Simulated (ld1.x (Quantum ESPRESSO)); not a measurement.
# A TM potential for zinc, from input to tests

Aim: build the potential from the settings below, then test how well it stands in for the atom: other configurations, scattering, ghost states and the plane-wave cutoff that it needs.

The numbers are computed with ld1.x (Quantum ESPRESSO) 7.5 (PBE, scalar-relativistic, spin-unpolarised reference atom).

## 1. The design

Typed settings, in words:

```
element                 : zinc (Zn, Z = 30)
type                    : norm-conserving Troullier–Martins (Kleinman–Bylander form)
frozen core             : [Ar]
valence charge          : 12
reference configuration : 3d10 4s2 4p0
partial waves           : 4s (bound): rc 2.20 bohr; 4p (bound, empty): rc 3.45 bohr; 3d (bound): rc 1.15 bohr
local potential         : the d channel
core correction         : not asked for
```

The outer shells as boxes (Hund's rule for the drawing; the calculation is spin-unpolarised):

```
[Ar] core
3d [↑↓][↑↓][↑↓][↑↓][↑↓]
4s [↑↓]
4p [  ][  ][  ]
```

An earlier all-electron run gives the scale for the radii.

All-electron outer shells of the reference configuration (PBE, scalar-relativistic, ld1.x):

```tsv
shell	level (eV)	outermost node (bohr)	outermost maximum (bohr)
3s	-129.23	0.28	0.59
3p	-83.40	0.25	0.59
3d	-10.14	–	0.57
4s	-5.98	0.85	2.09
4p	-1.12	0.92	3.08
```

## 2. The generation run

The input, Zn.in:

```
 &input
   title='Zn', zed=30., rel=1, dft='PBE', iswitch=3,
   config='[Ar] 3d10 4s2 4p0',
   nld=3, rlderiv=3.75, eminld=-3.0, emaxld=5.0, deld=0.02
 /
 &inputp
   pseudotype=2, tm=.true., lloc=2,
   nlcc=.false.,
   file_pseudopw='Zn.UPF', file_wfcaegen='ae.wfc', file_wfcncgen='nc.wfc', file_beta='beta', file_chi='chi'
 /
3
4S  1  0   2.00   0.00  2.20  2.20  0.0
4P  2  1   0.00   0.00  3.45  3.45  0.0
3D  3  2  10.00   0.00  1.15  1.15  0.0
 &test
   configts(1)='3d10 4s2 4p0'
 /
```

Command:

```bash
$ ld1.x < Zn.in > Zn.out
```

Output in Zn.out (without the banner and most projector matrices):

```text
     Program LD1 v.7.5
     --------------------------- All-electron run ----------------------------

     Zn
     scalar relativistic calculation

     atomic number is 30.00
     dft =PBE   lsd =0 sic =0 latt =0  beta=0.20 tr2=1.0E-14
     Exchange-correlation= PBE
                           (   1   4   3   4   0   0   0)
     mesh =1201 r(mesh) =  99.36527 a.u. xmin = -7.00 dx = 0.01250
     1 Ry =  13.60569312 eV, c = 137.03599908

     n l     nl                  e(Ry)          e(Ha)          e(eV)
     1 0     1S 1( 2.00)      -700.1289      -350.0645     -9525.7391
     2 0     2S 1( 2.00)       -85.1358       -42.5679     -1158.3320
     2 1     2P 1( 6.00)       -73.7947       -36.8974     -1004.0284
     3 0     3S 1( 2.00)        -9.4984        -4.7492      -129.2320
     3 1     3P 1( 6.00)        -6.1299        -3.0650       -83.4022
     3 2     3D 1(10.00)        -0.7453        -0.3726       -10.1401
     4 0     4S 1( 2.00)        -0.4394        -0.2197        -5.9784
     4 1     4P 1( 0.00)        -0.0820        -0.0410        -1.1157

     final scf error:  2.0E-15 reached in  27 iterations

     Etot =   -3592.040867 Ry,   -1796.020433 Ha,  -48872.205716 eV

     Ekin =    3649.231452 Ry,    1824.615726 Ha,   49650.323265 eV
     Encl =   -8655.752198 Ry,   -4327.876099 Ha, -117767.508157 eV
     Eh   =    1557.506062 Ry,     778.753031 Ha,   21190.949512 eV
     Exc  =    -143.026182 Ry,     -71.513091 Ha,   -1945.970336 eV

     normalization and overlap integrals

     s(1S/1S) =  1.000000  <r> =   0.0503  <r2> =    0.0034  r(max) =   0.0329
     s(2S/2S) =  1.000000  <r> =   0.2262  <r2> =    0.0604  r(max) =   0.1894
     s(2P/2P) =  1.000000  <r> =   0.1983  <r2> =    0.0482  r(max) =   0.1513
     s(3S/3S) =  1.000000  <r> =   0.6810  <r2> =    0.5360  r(max) =   0.5908
     s(3P/3P) =  1.000000  <r> =   0.7133  <r2> =    0.6015  r(max) =   0.5908
     s(3D/3D) =  1.000000  <r> =   0.9115  <r2> =    1.1324  r(max) =   0.5691
     s(4S/4S) =  1.000000  <r> =   2.6547  <r2> =    8.2934  r(max) =   2.0882
     s(4P/4P) =  1.000000  <r> =   4.3426  <r2> =   23.2889  r(max) =   3.0765

     ------------------------ End of All-electron run ------------------------

     --------------------- Generating NC pseudopotential ---------------------

      Generating local pot.: lloc=2, matching radius rcloc =   1.1500

      Wfc   4S  rcut= 2.223  Using Troullier-Martins method

      Wfc   4P  rcut= 3.486  Using Troullier-Martins method

     ------------------- End of pseudopotential generation -------------------

     [... the all-electron block is printed once more ...]


     Computing logarithmic derivative in   3.73434
     Computing logarithmic derivative in   3.73434
     Computing the partial wave expansion
     R is outside the sphere for l=    0 j= 0.00
     R is outside the sphere for l=    1 j= 0.00
       no projector for channel:   2

     ---------------------- Testing the pseudopotential ----------------------

     Zn
     scalar relativistic calculation

     atomic number is 30.00   valence charge is 12.00
     dft =PBE   lsd =0 sic =0 latt =0  beta=0.20 tr2=1.0E-14
     mesh =1201 r(mesh) =  99.36527 xmin = -7.00 dx = 0.01250

     n l     nl             e AE (Ry)        e PS (Ry)    De AE-PS (Ry)
     3 2     3D   1(10.00)       -0.74529       -0.74530        0.00001
     1 0     4S   1( 2.00)       -0.43941       -0.43941        0.00000
     2 1     4P   1( 0.00)       -0.08200       -0.08200        0.00000

     eps = 9.7E-16  iter = 30

     Etot =   -3592.040867 Ry,   -1796.020433 Ha,  -48872.205716 eV
     Etotps =  -122.661429 Ry,     -61.330715 Ha,   -1668.893763 eV

     Ekin =     178.365685 Ry,      89.182842 Ha,    2426.788770 eV
     Encl =    -403.810594 Ry,    -201.905297 Ha,   -5494.123028 eV
     Ehrt =     119.708434 Ry,      59.854217 Ha,    1628.716215 eV
     Ecxc =     -18.122002 Ry,      -9.061001 Ha,    -246.562399 eV
     Epseu=       1.197049 Ry,       0.598524 Ha,      16.286680 eV

     ---------------------- End of pseudopotential test ----------------------
```

It took 1.7 s on 1 thread of Neoverse-V1, shared host. This counts the later configuration tests of the new file too.

All-electron and pseudo partial waves u(r) = r·R(r), from the program's wave files:

| r (bohr) | 4s AE | 4s PS | 4p AE | 4p PS |
| --- | --- | --- | --- | --- |
| 0.173 | 0.1605 | 0.0335 | 0.0686 | 0.0049 |
| 0.345 | -0.1453 | 0.0699 | -0.0956 | 0.0194 |
| 0.518 | -0.2771 | 0.1126 | -0.1576 | 0.0428 |
| 0.690 | -0.1722 | 0.1647 | -0.1160 | 0.0740 |
| 0.862 | 0.0183 | 0.2289 | -0.0319 | 0.1115 |
| 1.035 | 0.2096 | 0.3065 | 0.0606 | 0.1541 |
| 1.208 | 0.3681 | 0.3940 | 0.1465 | 0.1995 |
| 1.380 | 0.4866 | 0.4824 | 0.2208 | 0.2455 |
| 1.553 | 0.5694 | 0.5605 | 0.2836 | 0.2907 |
| 1.725 | 0.6217 | 0.6171 | 0.3350 | 0.3329 |
| 1.898 | 0.6500 | 0.6490 | 0.3768 | 0.3710 |
| 2.070 | 0.6594 | 0.6594 | 0.4099 | 0.4037 |
| 2.242 | 0.6547 | 0.6547 | 0.4354 | 0.4305 |
| 2.415 | 0.6393 | 0.6393 | 0.4546 | 0.4514 |
| 2.588 | 0.6163 | 0.6163 | 0.4682 | 0.4665 |
| 2.760 | 0.5881 | 0.5881 | 0.4769 | 0.4762 |
| 2.932 | 0.5565 | 0.5565 | 0.4815 | 0.4813 |
| 3.105 | 0.5228 | 0.5228 | 0.4827 | 0.4827 |
| 3.278 | 0.4882 | 0.4882 | 0.4810 | 0.4810 |
| 3.450 | 0.4539 | 0.4539 | 0.4769 | 0.4769 |
| 3.623 | 0.4201 | 0.4201 | 0.4709 | 0.4709 |
| 3.795 | 0.3877 | 0.3877 | 0.4633 | 0.4633 |
| 3.968 | 0.3566 | 0.3566 | 0.4544 | 0.4544 |
| 4.140 | 0.3273 | 0.3273 | 0.4446 | 0.4446 |
| 4.312 | 0.2997 | 0.2997 | 0.4341 | 0.4341 |
| 4.485 | 0.2738 | 0.2738 | 0.4228 | 0.4228 |

## 3. Configuration tests

The input, Zn.test.in:

```
 &input
   title='Zn', zed=30., rel=1, dft='PBE', iswitch=2,
   config='[Ar] 3d10 4s2 4p0'
 /
 &test
   file_pseudo='Zn.UPF', nconf=8,
   configts(1)='3d10 4s2 4p0',
   configts(2)='3d10 4s1 4p0',
   configts(3)='3d10 4s0 4p0',
   configts(4)='3d9 4s0 4p0',
   configts(5)='3d10 4s0 4p2',
   configts(6)='3d8 4s0 4p0',
   configts(7)='3d10 4s1 4p1',
   configts(8)='3d9 4s2 4p0'
 /
```

Command:

```bash
$ ld1.x < Zn.test.in > Zn.test.out
```

Zn.test.out, the pseudopotential blocks, each with the warnings that came before it:

```text
     ---------------------- Testing the pseudopotential ----------------------

     Zn
     scalar relativistic calculation

     atomic number is 30.00   valence charge is 12.00
     dft =PBE   lsd =0 sic =0 latt =0  beta=0.20 tr2=1.0E-14
     mesh =1201 r(mesh) =  99.36527 xmin = -7.00 dx = 0.01250

     n l     nl             e AE (Ry)        e PS (Ry)    De AE-PS (Ry)
     3 2     3D   1(10.00)       -0.74529       -0.74530        0.00001
     1 0     4S   1( 2.00)       -0.43941       -0.43941        0.00000
     2 1     4P   1( 0.00)       -0.08200       -0.08200        0.00000

     eps = 8.5E-16  iter = 30

     Etot =   -3592.040867 Ry,   -1796.020433 Ha,  -48872.205716 eV
     Etotps =  -122.661429 Ry,     -61.330715 Ha,   -1668.893763 eV

     Ekin =     178.365685 Ry,      89.182842 Ha,    2426.788770 eV
     Encl =    -403.810594 Ry,    -201.905297 Ha,   -5494.123028 eV
     Ehrt =     119.708434 Ry,      59.854217 Ha,    1628.716215 eV
     Ecxc =     -18.122002 Ry,      -9.061001 Ha,    -246.562399 eV
     Epseu=       1.197049 Ry,       0.598524 Ha,      16.286680 eV

     ---------------------- End of pseudopotential test ----------------------

     ---------------------- Testing the pseudopotential ----------------------

     Zn
     [...]
     n l     nl             e AE (Ry)        e PS (Ry)    De AE-PS (Ry)
     3 2     3D   1(10.00)       -1.45234       -1.44780       -0.00454
     1 0     4S   1( 1.00)       -1.02881       -1.02794       -0.00087
     2 1     4P   1( 0.00)       -0.57164       -0.57208        0.00044

     eps = 3.9E-15  iter = 40

     Etot =   -3591.314101 Ry,   -1795.657050 Ha,  -48862.317563 eV
     Etotps =  -121.934898 Ry,     -60.967449 Ha,   -1659.008803 eV
     dEtot_ae =       0.726766 Ry
     dEtot_ps =       0.726531 Ry,   Delta E=       0.000235 Ry

     [...]
     ---------------------- End of pseudopotential test ----------------------

     ---------------------- Testing the pseudopotential ----------------------

     Zn
     [...]
     n l     nl             e AE (Ry)        e PS (Ry)    De AE-PS (Ry)
     3 2     3D   1(10.00)       -2.26787       -2.25687       -0.01100  !
     1 0     4S   1( 0.00)       -1.69262       -1.68855       -0.00407
     2 1     4P   1( 0.00)       -1.15083       -1.15181        0.00098

     eps = 6.7E-15  iter = 14

     Etot =   -3589.958585 Ry,   -1794.979293 Ha,  -48843.874834 eV
     Etotps =  -120.581526 Ry,     -60.290763 Ha,   -1640.595237 eV
     dEtot_ae =       2.082281 Ry
     dEtot_ps =       2.079903 Ry,   Delta E=       0.002378 Ry

     [...]
     ---------------------- End of pseudopotential test ----------------------

     Warning: n=1, l=0 expected 0 nodes, found 1
     Warning: n=2, l=1 expected 0 nodes, found 1
     ---------------------- Testing the pseudopotential ----------------------

     Zn
     [...]
     n l     nl             e AE (Ry)        e PS (Ry)    De AE-PS (Ry)
     3 2     3D   1( 9.00)       -3.72772       -3.73978        0.01206  !
     1 0     4S   1( 0.00)       -2.61361       -2.67510        0.06149  !
     2 1     4P   1( 0.00)       -1.95828       -1.95828        0.00000

     eps = 9.2E-15  iter = 12

     Etot =   -3586.979404 Ry,   -1793.489702 Ha,  -48803.341013 eV
     Etotps =  -117.603652 Ry,     -58.801826 Ha,   -1600.079202 eV
     dEtot_ae =       5.061462 Ry
     dEtot_ps =       5.057777 Ry,   Delta E=       0.003685 Ry

     [...]
     ---------------------- End of pseudopotential test ----------------------

     ---------------------- Testing the pseudopotential ----------------------

     Zn
     [...]
     n l     nl             e AE (Ry)        e PS (Ry)    De AE-PS (Ry)
     3 2     3D   1(10.00)       -1.04121       -1.03502       -0.00618  !
     1 0     4S   1( 0.00)       -0.62419       -0.62158       -0.00261
     2 1     4P   1( 2.00)       -0.21038       -0.21013       -0.00024

     eps = 2.7E-15  iter = 23

     Etot =   -3591.264871 Ry,   -1795.632436 Ha,  -48861.647761 eV
     Etotps =  -121.887393 Ry,     -60.943696 Ha,   -1658.362463 eV
     dEtot_ae =       0.775995 Ry
     dEtot_ps =       0.774036 Ry,   Delta E=       0.001959 Ry

     [...]
     ---------------------- End of pseudopotential test ----------------------

     ---------------------- Testing the pseudopotential ----------------------

     Zn
     [...]
     n l     nl             e AE (Ry)        e PS (Ry)    De AE-PS (Ry)
     3 2     3D   1( 8.00)       -5.39104       -5.45010        0.05905  !
     1 0     4S   1( 0.00)       -3.64200       -4.46440        0.82240  !
     2 1     4P   1( 0.00)       -2.88474       -2.88474        0.00000

     eps = 1.2E-15  iter = 12

     Etot =   -3582.436132 Ry,   -1791.218066 Ha,  -48741.526649 eV
     Etotps =  -113.026193 Ry,     -56.513096 Ha,   -1537.799696 eV
     dEtot_ae =       9.604734 Ry
     dEtot_ps =       9.635236 Ry,   Delta E=      -0.030502 Ry

     [...]
     ---------------------- End of pseudopotential test ----------------------

     ---------------------- Testing the pseudopotential ----------------------

     Zn
     [...]
     n l     nl             e AE (Ry)        e PS (Ry)    De AE-PS (Ry)
     3 2     3D   1(10.00)       -0.90727       -0.90440       -0.00287
     1 0     4S   1( 1.00)       -0.54398       -0.54305       -0.00093
     2 1     4P   1( 1.00)       -0.15440       -0.15440        0.00001

     eps = 5.3E-15  iter = 29

     Etot =   -3591.667036 Ry,   -1795.833518 Ha,  -48867.119490 eV
     Etotps =  -122.287978 Ry,     -61.143989 Ha,   -1663.812701 eV
     dEtot_ae =       0.373831 Ry
     dEtot_ps =       0.373451 Ry,   Delta E=       0.000380 Ry

     [...]
     ---------------------- End of pseudopotential test ----------------------

     ---------------------- Testing the pseudopotential ----------------------

     Zn
     [...]
     n l     nl             e AE (Ry)        e PS (Ry)    De AE-PS (Ry)
     3 2     3D   1( 9.00)       -1.93404       -1.94676        0.01272  !
     1 0     4S   1( 2.00)       -1.16804       -1.16351       -0.00453
     2 1     4P   1( 0.00)       -0.65977       -0.69079        0.03102  !

     eps = 9.6E-15  iter = 46

     Etot =   -3590.725187 Ry,   -1795.362593 Ha,  -48854.304978 eV
     Etotps =  -121.339564 Ry,     -60.669782 Ha,   -1650.908870 eV
     dEtot_ae =       1.315680 Ry
     dEtot_ps =       1.321865 Ry,   Delta E=      -0.006185 Ry

     [...]
     ---------------------- End of pseudopotential test ----------------------
```

Excitation and ionisation energies from 3d10 4s2 4p0, with the error of the potential. A star marks tests that logged a warning.

```csv
valence configuration,charge,ΔE all-electron (eV),error AE − PS (meV)
3d10 4s1 4p0,+1,9.888,+3.2
3d10 4s0 4p0,+2,28.331,+32
3d9 4s0 4p0 *,+3,68.865,+50
3d10 4s0 4p2,0,10.558,+27
3d8 4s0 4p0,+4,130.679,-415
3d10 4s1 4p1,0,5.086,+5.2
3d9 4s2 4p0,+1,17.901,-84
```

## 4. Does it scatter like the atom?

Taken from the files of the generation run. The phase is arctan(r·u′/u) with u = r·R, unwrapped, with energies in Ry. A pole is an energy at which the radial function vanishes at the test radius. The pseudo phase is shifted by a multiple of π to meet the all-electron one at the reference energy. Levels narrower than the energy grid can be missing from the poles. The last column is the largest difference on the grid between −1 and +1 Ry.

| channel | radius (bohr) | reference (Ry) | poles AE | poles PS | window around the reference with phases within 0.05 rad (Ry) | largest difference near zero (rad) |
| --- | --- | --- | --- | --- | --- | --- |
| s | 3.73 | -0.44 | -0.16, 3.00 | -0.16, 2.58, 4.73 | below 0.9 | 0.039 |
| p | 3.73 | -0.08 | 0.51, 3.76 | 0.51, 3.40 | below 1.4 | 0.006 |
| d | 3.73 | -0.75 | -0.74, 1.69 | -0.74, 1.71 | below 2.8 | 0.019 |

Phases (rad) along the scan:

```csv
E (Ry),s AE,s PS,d AE,d PS
-3.00,1.406,1.406,1.420,1.420
-2.52,1.387,1.387,1.407,1.407
-2.04,1.361,1.361,1.391,1.391
-1.56,1.317,1.317,1.367,1.367
-1.08,1.214,1.214,1.328,1.328
-0.60,0.312,0.311,-1.835,-1.835
-0.12,-1.599,-1.600,-1.968,-1.967
0.36,-1.807,-1.812,-2.395,-2.390
0.84,-2.123,-2.162,-4.117,-4.104
1.32,-3.657,-3.868,-4.593,-4.588
1.80,-4.436,-4.499,-4.739,-4.734
2.28,-4.605,-4.653,-4.852,-4.841
2.76,-4.684,-4.747,-5.055,-5.018
3.24,-4.738,-4.886,-6.378,-5.990
3.72,-4.788,-7.007,-7.558,-7.497
4.20,-4.854,-7.754,-7.733,-7.711
4.68,-4.980,-7.848,-7.806,-7.791
```

## 5. Cutoff and ghost test in a Bessel basis

This step uses the generator's waves and projectors in a separate script. Basis: spherical Bessel functions vanishing at 20 bohr, q² up to the cutoff; potential fixed at the reference.

All-electron valence levels (Ry): 4s -0.4394, 4p -0.0820, 3d -0.7453. The lowest levels of each channel (Ry) by cutoff; the last column sums, over occupied levels, occupation times the distance from the level at 400 Ry. A positive value at high cutoff is not a bound level.

| cutoff (Ry) | s #1 | s #2 | p #1 | p #2 | d #1 | f #1 | Σ f·Δε (mRy) |
| --- | --- | --- | --- | --- | --- | --- | --- |
| 8 | -0.4344 | -0.2009 | -0.0820 | 0.0509 | 0.0655 | 0.1145 | 8118.5 |
| 25 | -14.3098 | -0.4389 | -0.0820 | -0.0660 | 0.0653 | 0.1145 | 8107.3 |
| 50 | -22.5049 | -0.4394 | -6.0102 | -0.0820 | 0.0647 | 0.1145 | 8099.8 |
| 100 | -25.2242 | -0.4394 | -9.8913 | -0.0820 | -0.4802 | 0.1145 | 2650.8 |
| 180 | -25.3428 | -0.4394 | -10.2561 | -0.0820 | -0.7443 | 0.1145 | 9.6 |
| 400 | -25.3474 | -0.4394 | -10.2586 | -0.0820 | -0.7453 | 0.1145 | 0.0 |

The sum stays within 10 mRy from 180 Ry and within 1 mRy only somewhere over 300 Ry. The sum leaves out empty levels, which can need more. Ghost test: ghost states, bound below the all-electron valence or empty levels of the same l: s at -344.9 eV, p at -139.6 eV.

## 6. Summary of results

```
                                                quantity                             value
               cutoffs for 10 and 1 mRy, occupied levels            180 Ry and over 300 Ry
                                            bound ghosts  s at -344.87 eV, p at -139.57 eV
                            largest test error (AE − PS)         -415 meV, for 3d8 4s0 4p0
largest phase difference near zero energy, channels read                         0.039 rad
```

What this shows: A bound ghost (s, p) makes it unfit for use: electrons can fall into a state that the atom doesn't have. The worst unpolarised test, 3d8 4s0 4p0, is off by 415 meV on 130.7 eV; by total energies transferability rates as poor. That test lies far up in energy; among those under 40 eV, nearer to bonding, the largest error is 84 meV. The potential is very hard: the looser tolerance needs 180 Ry. The tighter tolerance needs over 300 Ry, and converged work needs a cutoff nearer that. The slowest occupied level is 3d: taken alone it needs 180 Ry to come within 1 mRy, against 25 Ry for 4s. Of the channels read, s scatters worst near zero energy, by up to 0.04 rad. These are tests on the free atom; a crystal test is still owed.
